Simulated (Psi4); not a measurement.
# CH3AlF2O (SMILES C[O][Al]([F])[F]) at CCSD(T)/6-31G(d) (spherical functions)

What is the vertical singlet–triplet gap of CH3AlF2O at CCSD(T)/6-31G* (spherical functions)? 

Program for the calculation: Psi4 1.11.

1 further run of the same task is left out (set aside as unsound or not needed).

## (1) The structure to begin with

CH3AlF2O: 8 atoms, total charge 0, spin state singlet. SMILES: `C[O][Al]([F])[F]`. The shape is that of a PBE0-D4/def2-TZVP optimisation.

Bond lengths: C1–O2 1.401 Å, O2–Al3 1.661 Å, Al3–F4 1.634 Å, Al3–F5 1.639 Å, C1–H6 1.095 Å, C1–H7 1.094 Å, C1–H8 1.094 Å. Angles: C1–O2–Al3 136.9°, O2–Al3–F4 119.6°, O2–Al3–F5 122.1°, F4–Al3–F5 118.3°, O2–C1–H6 112.5°, O2–C1–H7 109.7°, O2–C1–H8 109.7°, H6–C1–H7 108.4°, H6–C1–H8 108.4°, H7–C1–H8 108.1°.

## (2) A single-point energy at CCSD(T)/6-31G(d) (spherical functions)

The input, ch3alf2o.xyz:

```xyz
8
CH3AlF2O
C     -0.239000     0.900700     0.881500
O     -0.459800    -0.316300     0.222600
Al     0.227600    -1.156300    -1.035300
F     -0.392600    -2.602700    -1.474500
F      1.520300    -0.581200    -1.861800
H      0.609600     1.454200     0.465200
H     -0.042800     0.715700     1.941600
H     -1.131100     1.528900     0.804800
```

The input, ch3alf2o.py:

```python
import psi4

psi4.set_memory('1600 MB')
psi4.set_num_threads(1)
psi4.set_output_file('output.dat', False)

with open('ch3alf2o.xyz') as f:
    atoms = ''.join(f.readlines()[2:])
geom = psi4.geometry('0 1\n' + atoms + 'symmetry c1\nno_reorient\nno_com')

psi4.set_options({
    'basis': '6-31G*',
    'reference': 'rhf',
    'puream': True,
    'e_convergence': 1e-09,
    'd_convergence': 1e-08,
    'scf_type': 'pk',
    'num_frozen_docc': 9,
})

energy_value = psi4.energy('ccsd(t)')
print(f'total energy {energy_value:.8f} hartree = {energy_value * 27.211386:.5f} eV')
for k, v in sorted(psi4.core.scalar_variables().items()):
    print(f'{k:45s} {v:18.10f}')
```

Run with:

```bash
$ python ch3alf2o.py
```

output.dat:

```text
[...]
  Running in c1 symmetry.
[...]
  Nuclear repulsion =  226.632056692633483
[...]
  Multiplicity = 1
[...]
  Nalpha       = 24
  Nbeta        = 24
[...]
    Number of basis functions: 80
[...]
   @RHF iter   1:  -555.30015609725001   -1.47075e+00   7.84226e-03 DIIS/ADIIS
[...]
   @RHF iter  11:  -555.45053345955796   -3.06954e-12   7.70151e-09 DIIS
[...]
    Orbital Energies [Eh]
    ---------------------
    Doubly Occupied:
       1A    -58.510595     2A    -26.261468     3A    -26.259062
       4A    -20.556314     5A    -11.284295     6A     -4.933604
       7A     -3.251150     8A     -3.249135     9A     -3.248570
      10A     -1.547063    11A     -1.537959    12A     -1.341859
      13A     -0.930594    14A     -0.700059    15A     -0.659803
      16A     -0.657617    17A     -0.638467    18A     -0.629062
      19A     -0.627129    20A     -0.624025    21A     -0.619122
      22A     -0.605993    23A     -0.472595    24A     -0.461553
[...]
  @RHF Final Energy:  -555.45053345955796
   => Energetics <=
    Nuclear Repulsion Energy =            226.6320566926334834
    One-Electron Energy =               -1224.9509923962862104
    Two-Electron Energy =                 442.8684022440947388
    Total Energy =                       -555.4505334595580734
[...]
 Multipole Moments:
 ------------------------------------------------------------------------------------
     Multipole            Electronic (a.u.)      Nuclear  (a.u.)        Total (a.u.)
 ------------------------------------------------------------------------------------
 L = 1.  Multiply by 2.5417464519 to convert [e a0] to [Debye]
 Dipole X            :        -14.0237089           14.0433107            0.0196018
 Dipole Y            :         70.8654254          -70.1360513            0.7293741
 Dipole Z            :         63.2491241          -62.7468442            0.5022798
 Magnitude           :                                                    0.8858080
[...]
      * MP2 total energy                      = -556.150347878923526
[...]
      * CCSD total energy                     = -556.170328056177482
[...]
      * CCSD(T) total energy                  = -556.183627133753589
```

On the terminal:

```text
total energy -556.18362713 hartree = -15134.52736 eV
(T) CORRECTION ENERGY                              -0.0132990776
CC D1 DIAGNOSTIC                                    0.0459350411
CC D2 DIAGNOSTIC                                    0.1293312041
CC NEW D1 DIAGNOSTIC                                0.0459350411
CC T1 DIAGNOSTIC                                    0.0134915432
CCSD CORRELATION ENERGY                            -0.7197945966
CCSD DOUBLES ENERGY                                -0.7197945966
CCSD ITERATIONS                                    15.0000000000
CCSD OPPOSITE-SPIN CORRELATION ENERGY              -0.5537127259
CCSD SAME-SPIN CORRELATION ENERGY                  -0.1660818707
CCSD SINGLES ENERGY                                 0.0000000000
CCSD TOTAL ENERGY                                -556.1703280562
CCSD(T) CORRELATION ENERGY                         -0.7330936742
CCSD(T) TOTAL ENERGY                             -556.1836271338
CURRENT CORRELATION ENERGY                         -0.7330936742
CURRENT ENERGY                                   -556.1836271338
CURRENT REFERENCE ENERGY                         -555.4505334596
DD SOLVATION ENERGY                                 0.0000000000
HF KINETIC ENERGY                                 555.3344469085
HF POTENTIAL ENERGY                             -1110.7849803680
HF TOTAL ENERGY                                  -555.4505334596
HF VIRIAL RATIO                                     2.0002090390
MP2 CORRELATION ENERGY                             -0.6998144194
MP2 DOUBLES ENERGY                                 -0.6998144194
MP2 OPPOSITE-SPIN CORRELATION ENERGY               -0.5117160012
MP2 SAME-SPIN CORRELATION ENERGY                   -0.1880984181
MP2 SINGLES ENERGY                                 -0.0000000000
MP2 TOTAL ENERGY                                 -556.1503478789
NUCLEAR REPULSION ENERGY                          226.6320566926
ONE-ELECTRON ENERGY                             -1224.9509923963
PCM POLARIZATION ENERGY                             0.0000000000
PE ENERGY                                           0.0000000000
SCF ITERATION ENERGY                             -555.4505334596
SCF ITERATIONS                                     11.0000000000
SCF TOTAL ENERGY                                 -555.4505334596
TWO-ELECTRON ENERGY                               442.8684022441
```

Run time: 56 s. Hardware: 1 thread of AMD EPYC, shared host; peak memory 0.43 GiB.

## (3) The triplet

The input, job.json:

```json
{
  "schema_name": "qcschema_input",
  "schema_version": 1,
  "molecule": {
    "schema_name": "qcschema_molecule",
    "schema_version": 2,
    "symbols": ["C", "O", "Al", "F", "F", "H", "H", "H"],
    "geometry": [-0.45164454, 1.70207632, 1.66579358, -0.86889607, -0.59772037, 0.42065304, 0.43010167, -2.18509032, -1.95643346, -0.74190648, -4.91839018, -2.78640117, 2.87295063, -1.09830882, -3.5182921, 1.15197705, 2.74803973, 0.87910059, -0.08088028, 1.35247699, 3.66909224, -2.13746922, 2.88920227, 1.52085159],
    "molecular_charge": 0,
    "molecular_multiplicity": 3,
    "fix_symmetry": "c1",
    "fix_com": true,
    "fix_orientation": true
  },
  "driver": "energy",
  "model": {
    "method": "ccsd(t)",
    "basis": "6-31G*"
  },
  "keywords": {
    "reference": "uhf",
    "puream": true,
    "e_convergence": 1e-09,
    "d_convergence": 1e-08,
    "scf_type": "pk",
    "num_frozen_docc": 9,
    "maxiter": 100
  }
}
```

Run with:

```bash
$ psi4 --qcschema job.json -n 1 --memory 1600MB
```

stdout:

```text
[...]
  Running in c1 symmetry.
[...]
  Nuclear repulsion =  226.632056752029683
[...]
  Multiplicity = 3
[...]
  Nalpha       = 25
  Nbeta        = 23
[...]
    Number of basis functions: 80
[...]
   @UHF iter   1:  -554.98037282642497   -1.15097e+00   7.82521e-03 ADIIS/DIIS
[...]
   @UHF iter  25:  -555.22104537896928   -8.29914e-12   6.03415e-09 DIIS
[...]
   @S^2 Observed:                2.010060220E+00
[...]
    Orbital Energies [Eh]
    ---------------------
    Alpha Occupied:
       1A    -58.491635     2A    -26.219335     3A    -26.218589
       4A    -20.783709     5A    -11.364846     6A     -4.918399
       7A     -3.233746     8A     -3.229452     9A     -3.229382
      10A     -1.581627    11A     -1.510889    12A     -1.502676
      13A     -1.051067    14A     -0.849346    15A     -0.821475
      16A     -0.778369    17A     -0.656658    18A     -0.632241
      19A     -0.625774    20A     -0.605941    21A     -0.596552
      22A     -0.589512    23A     -0.572455    24A     -0.570876
      25A     -0.160149
    Alpha Virtual:
[...]
  @UHF Final Energy:  -555.22104537896928
   => Energetics <=
    Nuclear Repulsion Energy =            226.6320567520296834
    One-Electron Energy =               -1223.4852753186833070
    Two-Electron Energy =                 441.6321731876843728
    Total Energy =                       -555.2210453789691655
  UHF NO Occupations:
  HONO-2 :   23  A 1.9981505
  HONO-1 :   24  A 1.0000000
[...]
 Multipole Moments:
 ------------------------------------------------------------------------------------
     Multipole            Electronic (a.u.)      Nuclear  (a.u.)        Total (a.u.)
 ------------------------------------------------------------------------------------
 L = 1.  Multiply by 2.5417464519 to convert [e a0] to [Debye]
 Dipole X            :        -14.7159524           14.0433108           -0.6726416
 Dipole Y            :         72.1597458          -70.1360512            2.0236946
 Dipole Z            :         64.8411644          -62.7468442            2.0943202
 Magnitude           :                                                    2.9889737
[...]
      * MP2 total energy                      = -555.887349085624237
[...]
      * CCSD total energy                     = -555.920098997119794
[...]
      * CCSD(T) total energy                     = -555.934689267945714
[...]
```

The result, in JSON:

```text
{
 "driver": "energy",
 "model": {
  "method": "ccsd(t)",
  "basis": "6-31G*"
 },
 "success": true,
 "return_result": -555.9346892679457,
 "properties": {
  "calcinfo_nbasis": 80,
  "calcinfo_nmo": 80,
  "calcinfo_nalpha": 25,
  "calcinfo_nbeta": 23,
  "calcinfo_natom": 8,
  "nuclear_repulsion_energy": 226.63205675202968,
  "return_energy": -555.9346892679457,
  "scf_one_electron_energy": -1223.4852753186833,
  "scf_two_electron_energy": 441.6321731876844,
  "scf_dipole_moment": [-0.6726416170254339, 2.0236946091926598, 2.0943202439387463],
  "scf_total_energy": -555.2210453789693,
  "scf_iterations": 25,
  "mp2_same_spin_correlation_energy": -0.1811235136510485,
  "mp2_opposite_spin_correlation_energy": -0.48518019300170034,
  "mp2_singles_energy": -1.2540510546957135e-27,
  "mp2_doubles_energy": -0.6663037066527489,
  "mp2_correlation_energy": -0.6663037066527489,
  "mp2_total_energy": -555.8873490856242,
  "ccsd_same_spin_correlation_energy": -0.16577696453428814,
  "ccsd_opposite_spin_correlation_energy": -0.5332766536140768,
  "ccsd_singles_energy": -1.6768924813398042e-16,
  "ccsd_doubles_energy": -0.699053618148365,
  "ccsd_correlation_energy": -0.6990536181483651,
  "ccsd_total_energy": -555.9200989971198,
  "ccsd_iterations": 28,
  "ccsd_prt_pr_correlation_energy": -0.7136438889743141,
  "ccsd_prt_pr_total_energy": -555.9346892679457
 }
}
```

It took 5 min on 1 thread of AMD EPYC, shared host; peak memory 0.46 GiB.

## (4) Summary of results

Level: CCSD(T)/6-31G* (spherical functions), 9 core orbitals frozen.

| quantity | value |
| --- | --- |
| singlet: total energy | -556.18363 Eh |
| singlet: HOMO energy (Hartree–Fock orbitals) | -12.56 eV |
| singlet: LUMO energy (Hartree–Fock orbitals) | 2.32 eV |
| singlet: HOMO–LUMO gap (Hartree–Fock orbitals) | 14.88 eV |
| singlet: correlation energy (9 core orbitals frozen) | -733.1 mEh |
| singlet: (T) correction | -13.30 mEh |
| singlet: T1 diagnostic | 0.013 |
| triplet: total energy | -555.93469 Eh |
| triplet: HOMO energy (Hartree–Fock orbitals) (highest over α and β) | -4.36 eV |
| triplet: LUMO energy (Hartree–Fock orbitals) (lowest over α and β) | -1.56 eV |
| triplet: correlation energy (9 core orbitals frozen) | -713.6 mEh |
| triplet: (T) correction | -14.59 mEh |
| triplet: ⟨S²⟩ of the reference determinant | 2.010 |
| triplet: T1 diagnostic | 0.033 |
| vertical energy of the triplet above the singlet | 6.774 eV |

At this shape the triplet lies 6.77 eV (654 kJ/mol) above the singlet. The triples (singlet) make up 1.8 % of the correlation energy. The triples (triplet) make up 2.0 % of the correlation energy.
